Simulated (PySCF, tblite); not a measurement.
# C₅H₈BrGa: geometry, infrared bands and NMR shifts

What infrared bands and NMR shifts should C₅H₈BrGa (`[Br][Ga]1[CH]=CCC[CH2]1`) show?

The runs use tblite 0.8.0 and PySCF 2.14.0, with density-fitted response routines of our own; the level of theory stands in each step. All values are computed, except where a source is named. Atoms count from 0, in the outputs and in this text.

### Step 1. The starting structure

15 atoms, charge 0, multiplicity 1; geometry from: force field or distance geometry start.

Bonds of the start (Å): Br0–Ga1 2.61, Ga1–C2 2.15, C2–C3 1.34, C3–C4 1.49, C4–C5 1.51, C5–C6 1.48, C6–Ga1 2.16, C2–H7 1.06, C3–H8 1.11, C4–H9 1.13, C4–H10 1.11, C5–H11 1.09, C5–H12 1.11, C6–H13 1.10, C6–H14 1.10.

### Step 2. Relaxing the molecule with GFN2-xTB

What the job is given:

```
{"job": {"kind": "relax", "xc": "GFN2-xTB", "basis": "xTB"}, "charge": 0, "multiplicity": 1}
Br    -1.953300     3.067500     0.000600
Ga    -0.372300     1.467300     1.326600
C      1.535500     1.046600     0.436900
C      1.704500    -0.037400    -0.340400
C      0.588700    -0.999500    -0.564000
C     -0.801200    -0.416400    -0.463200
C     -1.367200    -0.402600     0.900000
H      2.286100     1.769300     0.642800
H      2.698800    -0.253500    -0.788500
H      0.675700    -1.267900    -1.654400
H      0.698700    -1.961700    -0.028900
H     -0.795900     0.561400    -0.934600
H     -1.445800    -1.071100    -1.087900
H     -2.458500    -0.287800     0.971900
H     -0.998000    -1.206200     1.561200
```

Run with:

```bash
$ OMP_NUM_THREADS=1 python probes_run.py task.json out
```

One launch serves the whole session: the jobs run in the order shown.

Log:

```text
step      E/eV     max force
  0    -545.06615    2.223
  1    -545.27858    1.374
  2    -545.43404    1.207
  3    -545.57691    1.105
  4    -545.64901    0.976
  5    -545.68821    0.526
  6    -545.71831    0.507
  7    -545.74002    0.421
  8    -545.76220    0.413
  9    -545.77668    0.349
 10    -545.79322    0.416
 11    -545.81147    0.446
 12    -545.83325    0.500
 13    -545.85595    0.549
 14    -545.87657    0.492
 15    -545.89451    0.383
 16    -545.91393    0.427
 17    -545.93516    0.459
 18    -545.95136    0.274
 19    -545.96216    0.237
 20    -545.97153    0.227
 21    -545.97846    0.237
 22    -545.98561    0.239
 23    -545.99615    0.307
 24    -546.00914    0.259
 25    -546.02139    0.272
 26    -546.03074    0.247
 27    -546.03705    0.234
 28    -546.04215    0.227
 29    -546.04862    0.171
 30    -546.05603    0.136
 31    -546.05822    0.126
 32    -546.06173    0.111
 33    -546.06390    0.102
 34    -546.06600    0.086
 35    -546.06753    0.101
 36    -546.06940    0.117
 37    -546.07187    0.142
 38    -546.07556    0.190
 39    -546.08067    0.279
 40    -546.08716    0.309
 41    -546.09427    0.250
 42    -546.10106    0.235
 43    -546.10703    0.217
 44    -546.11252    0.176
 45    -546.11688    0.327
 46    -546.11770    0.314
 47    -546.12413    0.213
 48    -546.12708    0.160
 49    -546.13196    0.145
 50    -546.13510    0.132
 51    -546.13865    0.147
 52    -546.14142    0.142
 53    -546.14430    0.138
 54    -546.14678    0.125
 55    -546.14949    0.132
 56    -546.15196    0.131
 57    -546.15476    0.126
 58    -546.15838    0.172
 59    -546.16325    0.161
 60    -546.16800    0.149
 61    -546.17000    0.241
 62    -546.17270    0.187
 63    -546.17415    0.154
 64    -546.17650    0.099
 65    -546.17803    0.091
 66    -546.17949    0.080
 67    -546.18034    0.072
 68    -546.18095    0.062
 69    -546.18151    0.058
 70    -546.18216    0.057
 71    -546.18306    0.078
 72    -546.18420    0.097
 73    -546.18541    0.080
 74    -546.18640    0.071
 75    -546.18716    0.064
 76    -546.18775    0.055
 77    -546.18866    0.063
 78    -546.18948    0.073
 79    -546.19010    0.073
 80    -546.19049    0.062
 81    -546.19089    0.058
 82    -546.19130    0.041
 83    -546.19166    0.038
 84    -546.19181    0.026
 85    -546.19190    0.021
 86    -546.19196    0.017
 87    -546.19204    0.019
 88    -546.19212    0.023
 89    -546.19219    0.019
 90    -546.19223    0.016
 91    -546.19226    0.012
 92    -546.19228    0.012
 93    -546.19231    0.011
 94    -546.19233    0.012
 95    -546.19236    0.011
 96    -546.19239    0.012
 97    -546.19242    0.016
 98    -546.19245    0.017
 99    -546.19248    0.016
100    -546.19252    0.012
101    -546.19255    0.014
102    -546.19259    0.014
103    -546.19261    0.011
104    -546.19262    0.007
```

Along the way: (not every step is listed)

```tsv
step	energy from step 0 (eV)	largest force (eV/Å)
0	0.0000	2.2231
1	-0.2124	1.3741
2	-0.3679	1.2069
3	-0.5108	1.1046
4	-0.5829	0.9756
5	-0.6221	0.5256
6	-0.6522	0.5070
7	-0.6739	0.4210
8	-0.6961	0.4129
17	-0.8690	0.4588
26	-0.9646	0.2472
35	-1.0014	0.1013
44	-1.0464	0.1759
53	-1.0782	0.1380
62	-1.1065	0.1873
71	-1.1169	0.0778
80	-1.1243	0.0616
89	-1.1260	0.0192
98	-1.1263	0.0175
99	-1.1263	0.0163
100	-1.1264	0.0123
101	-1.1264	0.0140
102	-1.1264	0.0137
103	-1.1265	0.0107
104	-1.1265	0.0072
```

Distances of close pairs at the start and the end, largest changes first:

```tsv
bond	before (Å)	after (Å)	change (Å)
Br0–Ga1	2.611	2.305	-0.306
Ga1–C2	2.147	2.011	-0.136
Ga1–C6	2.161	2.050	-0.110
C5–C6	1.476	1.535	+0.059
C4–H9	1.126	1.092	-0.034
C4–C5	1.511	1.539	+0.028
C2–H7	1.062	1.088	+0.026
C3–H8	1.112	1.088	-0.024
```

The next job starts from the end point, and lists it.

### Step 3. Harmonic vibrations with GFN2-xTB

What the job is given:

```
{"job": {"kind": "ir", "xc": "GFN2-xTB", "basis": "xTB"}, "charge": 0, "multiplicity": 1}
Br    -1.017220     3.256158     2.317085
Ga    -0.431584     1.469567     0.983930
C      1.354439     1.307938     0.074767
C      1.598613     0.112802    -0.460982
C      0.696424    -1.089788    -0.352531
C     -0.784213    -0.814850    -0.670199
C     -1.550387    -0.178549     0.498371
H      2.073936     2.112110    -0.067578
H      2.521178    -0.058390    -1.011778
H      1.063001    -1.858784    -1.036189
H      0.766433    -1.497064     0.663363
H     -0.835351    -0.157217    -1.545248
H     -1.261522    -1.761871    -0.943353
H     -2.579229     0.054493     0.196737
H     -1.618930    -0.888566     1.331692
```

Log:

```text
mode    cm-1     km/mol
  1      39.6      2.80
  2      65.7      6.57
  3      87.2      3.40
  4     175.9      3.32
  5     208.8      6.05
  6     280.4     20.21
  7     302.4     50.32
  8     355.1      5.76
  9     463.2     26.88
 10     500.5     37.95
 11     591.1     50.77
 12     628.9     17.04
 13     708.3     39.02
 14     838.9      2.75
 15     907.6     21.26
 16     924.6      1.73
 17     946.4      2.79
 18     984.2      4.74
 19    1065.0      6.75
 20    1107.4      5.08
 21    1129.3      8.50
 22    1163.0      3.30
 23    1209.4      4.12
 24    1254.1      4.63
 25    1299.6     11.37
 26    1329.3      0.32
 27    1343.8      4.83
 28    1443.8      0.40
 29    1466.4      6.96
 30    1485.0      0.96
 31    1625.6     36.75
 32    2886.7     23.83
 33    2900.4     27.81
 34    2909.7     22.21
 35    2921.4     61.44
 36    2937.8     49.11
 37    2953.5     25.01
 38    2973.0     48.95
 39    2985.1     96.15
```

The strongest bands and the atoms that carry them (share of the mass-weighted mode):

```tsv
cm⁻¹	km/mol	atoms
302	50.3	Ga1 43 %, Br0 20 %
500	38.0	C6 47 %, H14 18 %, Ga1 13 %
591	50.8	C2 41 %, H13 12 %, H7 10 %
708	39.0	H7 39 %, C3 22 %, H8 13 %
2921	61.4	H11 53 %, H12 33 %
2938	49.1	H12 57 %, H11 36 %
2973	49.0	H8 43 %, H9 38 %, H7 11 %
2985	96.2	H9 53 %, H8 35 %
```

### Step 4. NMR shieldings: PBE0/pcSseg-1

Settings changed since step 3:

```diff
@@ -1,2 +1,2 @@
-{"job": {"kind": "ir", "xc": "GFN2-xTB", "basis": "xTB"}, "charge": 0, "multiplicity": 1}
+{"job": {"kind": "nmr", "xc": "PBE0", "basis": "pcSseg-1"}, "charge": 0, "multiplicity": 1}
 Br    -1.017220     3.256158     2.317085
```

With the program's defaults for keys left out, this is: GIAO PBE0/pcSseg-1 NMR shielding, non-relativistic, gas phase.

Log:

```text
coarse grid: 60424 points
cycle   1  E = -4692.9782605641  dE = -1.077e+00  |g| = 1.239e+00  |ddm| = 3.785e+00
cycle   2  E = -4692.8909545055  dE =  8.731e-02  |g| = 1.315e+00  |ddm| = 1.432e+00
cycle   3  E = -4693.1003251589  dE = -2.094e-01  |g| = 2.069e-01  |ddm| = 1.020e+00
cycle   4  E = -4693.1058362358  dE = -5.511e-03  |g| = 3.666e-02  |ddm| = 1.556e-01
cycle   5  E = -4693.1059438653  dE = -1.076e-04  |g| = 2.007e-02  |ddm| = 3.803e-02
cycle   6  E = -4693.1060465308  dE = -1.027e-04  |g| = 3.214e-03  |ddm| = 1.864e-02
cycle   7  E = -4693.1060485914  dE = -2.061e-06  |g| = 1.175e-03  |ddm| = 3.621e-03
final grid: 125384 points
cycle   8  E = -4693.1060335268  dE =  1.783e-07  |g| = 1.544e-03  |ddm| = 2.851e-03
cycle   9  E = -4693.1060328354  dE =  6.914e-07  |g| = 2.258e-03  |ddm| = 3.199e-03
cycle  10  E = -4693.1060340953  dE = -1.260e-06  |g| = 3.069e-04  |ddm| = 1.987e-03
cycle  11  E = -4693.1060341184  dE = -2.308e-08  |g| = 2.697e-05  |ddm| = 2.518e-04
cycle  12  E = -4693.1060341185  dE = -1.219e-10  |g| = 9.462e-06  |ddm| = 3.059e-05
converged SCF energy = -4693.1060341185

GIAO shielding tensors (ppm)
atom      isotropic    diamagn.    paramagn.     s11        s22        s33       span
  0 Br    2519.003    3124.998    -605.995   1993.744   2727.339   2835.927    842.183
  1 Ga    1207.174    2637.202   -1430.029   1070.842   1239.742   1310.937    240.094
  2 C       41.598     259.043    -217.445    -67.441     36.046    156.187    223.628
  3 C       17.921     254.654    -236.733   -112.649     20.372    146.040    258.688
  4 C      151.559     249.298     -97.739    138.355    155.797    160.526     22.171
  5 C      152.620     247.403     -94.783    140.119    152.316    165.425     25.305
  6 C      152.940     252.177     -99.237    138.493    154.940    165.386     26.892
  7 H       25.121      29.944      -4.823     22.382     25.097     27.884      5.503
  8 H       23.749      30.004      -6.255     21.213     23.523     26.511      5.298
  9 H       29.396      30.667      -1.271     24.621     27.621     35.948     11.327
 10 H       29.582      31.007      -1.425     26.999     27.924     33.824      6.825
 11 H       29.724      31.183      -1.459     26.551     28.062     34.559      8.008
 12 H       29.381      30.163      -0.783     23.175     28.137     36.831     13.656
 13 H       29.770      29.318       0.452     24.662     28.742     35.906     11.245
 14 H       30.160      30.163      -0.003     25.588     29.380     35.513      9.925
```

Run time: 66 s. Hardware: 1 thread of Arm Neoverse N1, shared host; peak memory 1.1 GiB.

The references, computed at this level on geometries of the same kind, shield at (ppm): ¹H TMS 31.72, ¹³C TMS 186.9, ⁷⁹Br HBr 2622. Their shielding less the atom's gives the shift. The references are single molecules in the gas phase. Atoms listed in one row are averaged.

```tsv
atoms	environment	σ (ppm)	δ (ppm)
C3	alkene CH	17.9	169.0
C2	alkene CH	41.6	145.3
C4	allylic sp3 CH2	151.6	35.4
C5	sp3 CH2 in a ring	152.6	34.3
C6	sp3 CH2 bonded to Ga	152.9	34.0
H8	hydrogen on an alkene CH	23.75	7.97
H7	hydrogen on an alkene CH	25.12	6.60
H9, H10	hydrogen on an allylic sp3 CH2	29.49	2.23
H11, H12	hydrogen on an sp3 CH2 in a ring	29.55	2.16
H13, H14	hydrogen on an sp3 CH2 bonded to Ga	29.97	1.75
Br0	bromine bonded to Ga	2519	103
Ga1	Ga bonded to 2 C, Br, in a 6-membered ring	1207	–
```

Charges from the same density, by scheme (e):

```tsv
atoms	Mulliken	IAO	Hirshfeld	ESP fit
Br0	-0.43	-0.25	-0.21	-0.27
Ga1	1.04	0.68	0.44	0.55
C2	-0.49	-0.44	-0.19	-0.42
C3	-0.12	-0.10	-0.03	-0.01
C4	-0.22	-0.27	-0.07	-0.36
C5	-0.22	-0.24	-0.07	0.41
C6	-0.58	-0.53	-0.18	-0.40
```

Mayer bond orders: Br0–Ga1 0.87, Ga1–C2 0.80, C2–C3 1.85, C3–C4 1.04, C4–C5 1.02, C5–C6 1.00, C6–Ga1 0.84.

Ring of atoms Ga1, C2, C3, C4, C5, C6: NICS(0) 0.8, NICS(1) -1.0, NICS(1)zz 5.3 ppm (means of both faces).

### Step 5. Outcome

| quantity | value |
| --- | --- |
| strongest single infrared mode (GFN2-xTB) | 2985 cm⁻¹, 96 km/mol |
| zero-point energy (GFN2-xTB) | 70.6 kcal/mol |
| ¹³C shifts against TMS (PBE0/pcSseg-1) | 169.0, 145.3, 35.4, 34.3, 34.0 ppm |
| ¹H shifts against TMS (PBE0/pcSseg-1, means over atoms taken as alike) | 7.97, 6.60, 2.23, 2.16, 1.75 ppm |
| ⁷⁹Br shifts against HBr (PBE0/pcSseg-1) | 103 ppm |
| shieldings of Ga (PBE0/pcSseg-1) | Ga1 1207.2 ppm |

**Reading.** The optimisation took 104 steps and gained 1.126 eV; among the close pairs (by a distance rule), Br0–Ga1 changed most, from 2.611 to 2.305 Å. No mode is imaginary among the 39: a minimum at this level. The strongest single mode, at 2985 cm⁻¹, moves mainly H9 and H8. GFN2-xTB is a fitted tight-binding method: band positions and strengths are rough. Its intensities can rank the bands wrongly. At PBE0/pcSseg-1: Shielding is most anisotropic at Br0 (span 842 ppm, paramagnetic term -606 ppm). Spin-orbit coupling is left out, which matters for shieldings and couplings at and beside the heavy atoms.
